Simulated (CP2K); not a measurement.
# [I3]− ([II2]-): PM6, part 2 of 2

CP2K 2026.2.

## (3) The distorted shape, same level

Contents of calc.inp:

```
&GLOBAL
  PROJECT calc
  RUN_TYPE ENERGY_FORCE
  PRINT_LEVEL MEDIUM
&END

&FORCE_EVAL
  METHOD QUICKSTEP
  &DFT
    CHARGE -1
    ! Quickstep
    &QS
      METHOD PM6
      EPS_DEFAULT 1.0E-10
      &SE
        &COULOMB
          CUTOFF [angstrom] 50
          RC_RANGE [angstrom] 0
        &END
        &EXCHANGE
          CUTOFF [angstrom] 50
          RC_RANGE [angstrom] 0
        &END
      &END
    &END
    ! no periodic images
    &POISSON
      PERIODIC NONE
      POISSON_SOLVER ANALYTIC
    &END
    &SCF
      SCF_GUESS ATOMIC
      EPS_SCF 1.0E-06
      MAX_SCF 150
      &DIAGONALIZATION
        ALGORITHM STANDARD
      &END
      &MIXING
        METHOD DIRECT_P_MIXING
        ALPHA 0.4
      &END
    &END
    ! extra output
    &PRINT
      &MOMENTS
        PERIODIC F
        REFERENCE COM
        MAX_MOMENT 1
      &END
      &MO ON
        ENERGIES T
        OCCUPATION_NUMBERS T
        NDIGITS 6
        &EACH
          QS_SCF 0
        &END
        ADD_LAST NUMERIC
      &END
      &HIRSHFELD OFF
      &END
    &END
  &END
  ! atoms, cell and kinds
  &SUBSYS
    &CELL
      ABC 8.1 8.1 16.9
      PERIODIC NONE
    &END
    &COORD
      I     -0.028750    -0.029400     2.965515
      I     -0.041580    -0.049560     5.918465
      I      0.020790     0.024780    -2.959230
    &END
    &TOPOLOGY
      &CENTER_COORDINATES
      &END
    &END
  &END
  ! extra output
  &PRINT
    &FORCES ON
    &END
  &END
&END
```

Launch:

```bash
$ OMP_NUM_THREADS=1 cp2k.psmp -i calc.inp -o calc.out
```

What it wrote:

```text
CP2K| version string:                                       CP2K version 2026.2
 CP2K| Input file name                                                  calc.inp

 GLOBAL| Basis set file name                                           BASIS_SET
 GLOBAL| Potential file name                                           POTENTIAL
 GLOBAL| Coordinate file name                                      __STD_INPUT__
 GLOBAL| Method name                                                        CP2K
 GLOBAL| Project name                                                       calc
 GLOBAL| Run type                                                   ENERGY_FORCE
 GLOBAL| FFT library                                                       FFTW3
 GLOBAL| Diagonalization library                                       ScaLAPACK
 GLOBAL| Global print level                                               MEDIUM
 GLOBAL| Total number of message passing processes                             1
 GLOBAL| Number of threads for this process                                    1
 GLOBAL| CPU model name                                                  UNKNOWN

 CELL| Volume [angstrom^3]:                                          1108.809000
 CELL| Vector a [angstrom]:       8.100     0.000     0.000   |a| =     8.100000
 CELL| Vector b [angstrom]:       0.000     8.100     0.000   |b| =     8.100000
 CELL| Vector c [angstrom]:       0.000     0.000    16.900   |c| =    16.900000
 CELL| Angle (b,c), alpha [degree]:                                    90.000000
 CELL| Angle (a,c), beta  [degree]:                                    90.000000
 CELL| Angle (a,b), gamma [degree]:                                    90.000000
 CELL| Numerically orthorhombic:                                             YES
 CELL| Periodicity                                                          NONE

 GENERATE|  Preliminary Number of Bonds generated:                             0
 GENERATE|  Achieved consistency in connectivity generation.

                                   2008 - 2015

 SEMIEMPIRICAL|                             Coulomb Integral cutoff/taper values
 SEMIEMPIRICAL| Cutoff [a.u.]                                             94.486
 SEMIEMPIRICAL| Taper  [a.u.]                                             94.486
 SEMIEMPIRICAL| Range  [a.u.]                                              0.000

 SEMIEMPIRICAL|                            Exchange Integral cutoff/taper values
 SEMIEMPIRICAL| Cutoff [a.u.]                                             94.486
 SEMIEMPIRICAL| Taper  [a.u.]                                             94.486
 SEMIEMPIRICAL| Range  [a.u.]                                              0.000

 ATOMIC KIND INFORMATION

  1. Atomic kind: I                                     Number of atoms:       3

     Orbital Basis Set                                             Iodine_STO-6G

       Number of orbital shell sets:                                           3
       Number of orbital shells:                                               3
       Number of primitive Cartesian functions:                               18
       Number of Cartesian basis functions:                                   10
       Number of spherical basis functions:                                    9
       Norm type:                                                              2

     AE Potential information for                                         Iodine
       Gaussian exponent of the core charge distribution:               1.130646
       Electronic configuration (s p d ...):                       2   5   0   0

 MOLECULE KIND INFORMATION

 All atoms are their own molecule, skipping detailed information

 TOTAL NUMBERS AND MAXIMUM NUMBERS

  Total number of            - Atomic kinds:                                   1
                             - Atoms:                                          3
                             - Shell sets:                                     9
                             - Shells:                                         9
                             - Primitive Cartesian functions:                 54
                             - Cartesian basis functions:                     30
                             - Spherical basis functions:                     27

  Maximum angular momentum of the orbital basis functions:                     2

 MODULE QUICKSTEP: ATOMIC COORDINATES IN ANGSTROM

   Atom Kind Element         X             Y             Z       Z(eff)     Mass
      1    1 I    53      4.031645      4.032990      9.935897   7.0000 126.9045
      2    1 I    53      4.018815      4.012830     12.888848   7.0000 126.9045
      3    1 I    53      4.081185      4.087170      4.011152   7.0000 126.9045

 SCF PARAMETERS         Density guess:                                    ATOMIC
                        --------------------------------------------------------
                        max_scf:                                             150
                        max_scf_history:                                       0
                        max_diis:                                              4
                        --------------------------------------------------------
                        eps_scf:                                        1.00E-06
                        eps_scf_history:                                0.00E+00
                        eps_diis:                                       1.00E-01
                        eps_eigval:                                     1.00E-05
                        --------------------------------------------------------
                        level_shift [a.u.]:                             0.000000
                        --------------------------------------------------------
                        Mixing method:                           DIRECT_P_MIXING
                        --------------------------------------------------------
                        No outer SCF

 PW_GRID| Information for grid number                                          1
 PW_GRID| Cutoff [a.u.]                                                      1.0
 PW_GRID| spherical cutoff:                                                   NO
 PW_GRID|   Bounds   1             -4       3                Points:           8
 PW_GRID|   Bounds   2             -4       3                Points:           8
 PW_GRID|   Bounds   3             -7       7                Points:          15
 PW_GRID| Volume element (a.u.^3)   7.794         Volume (a.u.^3)      7482.6141
 PW_GRID| Grid span                                                    FULLSPACE

 POISSON| Solver                                                        ANALYTIC
 POISSON| Periodicity                                                       NONE

 Extrapolation method: initial_guess

 Number of electrons:                                                         22
 Number of occupied orbitals:                                                 11
 Number of molecular orbitals:                                                11

 Number of orbital functions:                                                 27
 Number of independent orbital functions:                                     27

 SCF WAVEFUNCTION OPTIMIZATION

  Step     Update method      Time    Convergence         Total energy    Change
  ------------------------------------------------------------------------------
     1 P_Mix/Diag. 0.40E+00    0.0     0.97991988       -24.5447786811 -2.45E+01
     2 P_Mix/Diag. 0.40E+00    0.0     0.59199329       -25.7017977529 -1.16E+00
     3 P_Mix/Diag. 0.40E+00    0.0     0.35609493       -26.4141528493 -7.12E-01
     4 P_Mix/Diag. 0.40E+00    0.0     0.21320662       -26.8485275569 -4.34E-01
     5 P_Mix/Diag. 0.40E+00    0.0     0.12621692       -27.1118018192 -2.63E-01
     6 P_Mix/Diag. 0.40E+00    0.0     0.07218306       -27.2708017450 -1.59E-01
     7 DIIS/Diag.  0.21E-02    0.0     0.25544636       -27.3666626129 -9.59E-02
     8 P_Mix/Diag. 0.40E+00    0.0     0.07765764       -27.5110200520 -1.44E-01
     9 DIIS/Diag.  0.18E-02    0.0     0.08100688       -27.5112128058 -1.93E-04
    10 DIIS/Diag.  0.30E-02    0.0     0.06250259       -27.5107143509  4.98E-04
    11 DIIS/Diag.  0.42E-02    0.0     0.02580365       -27.5111544524 -4.40E-04
    12 DIIS/Diag.  0.44E-02    0.0     0.04184937       -27.5113734695 -2.19E-04
    13 DIIS/Diag.  0.44E-02    0.0     0.11431060       -27.5117420848 -3.69E-04
    14 P_Mix/Diag. 0.40E+00    0.0     0.07338069       -27.5108121603  9.30E-04
    15 DIIS/Diag.  0.18E-02    0.0     0.09149692       -27.5109603502 -1.48E-04
    16 DIIS/Diag.  0.43E-02    0.0     0.24540450       -27.5118017351 -8.41E-04
    17 P_Mix/Diag. 0.40E+00    0.0     0.01355716       -27.5104430322  1.36E-03
    18 DIIS/Diag.  0.41E-03    0.0     0.12003371       -27.5104495407 -6.51E-06
    19 P_Mix/Diag. 0.40E+00    0.0     0.06892880       -27.5107495959 -3.00E-04
    20 DIIS/Diag.  0.17E-02    0.0     0.07590573       -27.5108805386 -1.31E-04
    21 DIIS/Diag.  0.45E-02    0.0     0.08008244       -27.5115586523 -6.78E-04
    22 DIIS/Diag.  0.37E-02    0.0     0.05812797       -27.5109017801  6.57E-04
    23 DIIS/Diag.  0.44E-02    0.0     0.00435235       -27.5113638944 -4.62E-04
    24 DIIS/Diag.  0.44E-02    0.0     0.47951096       -27.5113270060  3.69E-05
    25 P_Mix/Diag. 0.40E+00    0.0     0.08588134       -27.5130077408 -1.68E-03
    26 DIIS/Diag.  0.13E-02    0.0     0.01404185       -27.5133055494 -2.98E-04
    27 DIIS/Diag.  0.47E-02    0.0     0.02217708       -27.5136353668 -3.30E-04
    28 DIIS/Diag.  0.54E-02    0.0     0.05357818       -27.5134072683  2.28E-04
    29 DIIS/Diag.  0.33E-02    0.0     0.02694610       -27.5139125504 -5.05E-04
    30 DIIS/Diag.  0.33E-02    0.0     0.12415886       -27.5139596453 -4.71E-05
    31 P_Mix/Diag. 0.40E+00    0.0     0.02762888       -27.5139758668 -1.62E-05
    32 DIIS/Diag.  0.87E-03    0.0     0.01353259       -27.5140157706 -3.99E-05
    33 DIIS/Diag.  0.92E-03    0.0     0.00420934       -27.5140721623 -5.64E-05
    34 DIIS/Diag.  0.28E-02    0.0     0.00113619       -27.5140646354  7.53E-06
    35 DIIS/Diag.  0.22E-02    0.0     0.00019319       -27.5140678250 -3.19E-06
    36 DIIS/Diag.  0.22E-02    0.0     0.02216014       -27.5140679662 -1.41E-07
    37 DIIS/Diag.  0.20E-03    0.0     0.02541695       -27.5140864736 -1.85E-05
    38 DIIS/Diag.  0.17E-03    0.0     0.00671388       -27.5140951419 -8.67E-06
    39 DIIS/Diag.  0.12E-03    0.0     0.02065479       -27.5140939395  1.20E-06
    40 DIIS/Diag.  0.11E-03    0.0     0.00163306       -27.5140968218 -2.88E-06
    41 DIIS/Diag.  0.37E-04    0.0     0.00122809       -27.5140969777 -1.56E-07
    42 DIIS/Diag.  0.82E-05    0.0     0.00160093       -27.5140969771  6.02E-10
    43 DIIS/Diag.  0.67E-05    0.0     0.00012900       -27.5140969967 -1.96E-08
    44 DIIS/Diag.  0.80E-06    0.0     0.00002519       -27.5140969975 -7.57E-10
    45 DIIS/Diag.  0.56E-06    0.0     0.00000200       -27.5140969975 -1.18E-11
    46 DIIS/Diag.  0.48E-06    0.0     0.00000742       -27.5140969975 -2.34E-12
    47 DIIS/Diag.  0.44E-06    0.0     0.00000070       -27.5140969975 -6.22E-13

  *** SCF run converged in    47 steps ***

  Core-core repulsion energy [eV]:                            390.23852844744863
  Core Hamiltonian energy [eV]:                             -1268.23742152980458
  Two-electron integral energy [eV]:                          258.60447643550634
  Electronic energy [eV]:                                   -1138.93518331205132

  Total energy [eV]:                                         -748.69665486460281

  Atomic reference energy [eV]:                               747.70577028062132
  Heat of formation [kcal/mol]:                               -22.85034315522367

 MO| EIGENVALUES AND OCCUPATION NUMBERS
 MO|
 MO|  Index      Eigenvalue [a.u.]        Eigenvalue [eV]             Occupation
 MO|      1              -0.660303             -17.967749               2.000000
 MO|      2              -0.639893             -17.412387               2.000000
 MO|      3              -0.504586             -13.730473               2.000000
 MO|      4              -0.376325             -10.240337               2.000000
 MO|      5              -0.334573              -9.104190               2.000000
 MO|      6              -0.334573              -9.104189               2.000000
 MO|      7              -0.278442              -7.576798               2.000000
 MO|      8              -0.278442              -7.576797               2.000000
 MO|      9              -0.148124              -4.030656               2.000000
 MO|     10              -0.148124              -4.030656               2.000000
 MO|     11              -0.138894              -3.779495               2.000000
 MO| Sum:                                                              22.000000
 MO| E(Fermi):           -0.138894 a.u.         -3.779495 eV

 POPULATION ANALYSIS

  # Atom   Element   Kind        Atomic population                    Net charge
       1      I         1                 7.014961                     -0.014961
       2      I         1                 7.149078                     -0.149078
       3      I         1                 7.835961                     -0.835961
 # Total charge                          22.000000                     -1.000000

 SE_DIPOLE| Dipole type                                             non-periodic
 SE_DIPOLE| Moment [a.u.]           0.05125901       0.05822672      -6.63186542
 SE_DIPOLE| Moment [Debye]          0.13028741       0.14799756     -16.85651892
 SE_DIPOLE| Derivative [a.u.]       0.00000000       0.00000000       0.00000000

 ENERGY| Total FORCE_EVAL ( QS ) energy [hartree]            -27.514096997468002

 FORCES| Atomic forces [hartree/bohr]
 FORCES|   Atom     x               y               z               |f|
 FORCES|      1 -1.14809940E-04 -1.96776682E-04  3.02147424E-02   3.02156013E-02
 FORCES|      2  1.34297092E-04  2.16618602E-04 -3.22049459E-02   3.22059544E-02
 FORCES|      3 -1.94871514E-05 -1.98419199E-05  1.99020346E-03   1.99039777E-03
 FORCES| Sum    -8.67361738E-19  1.30104261E-18 -5.55111512E-17
 FORCES| Total atomic force                                       5.55331697E-17

 MEMORY| Estimated peak process memory [MiB]                                 138

 -------------------------------------------------------------------------------
 ----                             MULTIGRID INFO                            ----
 -------------------------------------------------------------------------------
 total grid count     :           342              cutoff [a.u.]            1.00

 -------------------------------------------------------------------------------
 -                                                                             -
 -                                T I M I N G                                  -
 -                                                                             -
 -------------------------------------------------------------------------------
 SUBROUTINE                       CALLS  ASD         SELF TIME        TOTAL TIME
                                MAXIMUM       AVERAGE  MAXIMUM  AVERAGE  MAXIMUM
 CP2K                                 1  1.0    0.004    0.004    0.101    0.101
 qs_forces                            1  2.0    0.000    0.000    0.091    0.091
 qs_energies                          1  3.0    0.000    0.000    0.088    0.088
 scf_env_do_scf                       1  4.0    0.000    0.000    0.086    0.086
 scf_env_do_scf_inner_loop           47  5.0    0.003    0.003    0.086    0.086
 qs_scf_new_mos                      47  6.0    0.001    0.001    0.053    0.053
 calculate_dm_sparse                 47  7.0    0.000    0.000    0.028    0.028
 cp_dbcsr_plus_fm_fm_t               47  8.0    0.001    0.001    0.028    0.028
 rebuild_ks_matrix                   48  6.9    0.000    0.000    0.025    0.025
 build_se_fock_matrix                48  7.9    0.001    0.001    0.025    0.025
 qs_ks_update_qs_env                 47  6.0    0.000    0.000    0.024    0.024
 dbcsr_multiply_generic              47  9.0    0.002    0.002    0.022    0.022
 build_fock_matrix_coulomb           48  8.9    0.004    0.004    0.014    0.014
 build_fock_matrix_exchange          48  8.9    0.009    0.009    0.009    0.009
 qs_diis_b_step                      46  7.0    0.001    0.001    0.009    0.009
 -------------------------------------------------------------------------------

 -------------------------------------------------------------------------------
```

Wall time 0.48 s (1 thread of Arm Neoverse N1, shared host); peak memory 0.14 GiB.

## (4) What came out

The summary covers parts 1 to 2.

Level: PM6.

| quantity | value |
| --- | --- |
| first shape: total energy | -27.60622 Eh |
| first shape: HOMO energy | -5.40 eV |
| first shape: heat of formation at this unrelaxed shape | -80.7 kcal/mol |
| first shape: largest force on an atom | 1.009 eV/Å |
| distorted shape: total energy | -27.51410 Eh |
| distorted shape: HOMO energy | -3.78 eV |
| distorted shape: heat of formation at this unrelaxed shape | -22.9 kcal/mol |
| distorted shape: largest force on an atom | 1.656 eV/Å |
| energy change with the I1–I3 bond stretched from 2.963 to 5.925 Å | 2.507 eV |

With the I1–I3 bond stretched from 2.963 to 5.925 Å the energy rises by 2.51 eV (58 kcal/mol). The first shape isn't relaxed at this level, so the change isn't measured from a minimum. The largest force (first shape) is 1.01 eV/Å: the shape isn't a stationary point for this species at this level.
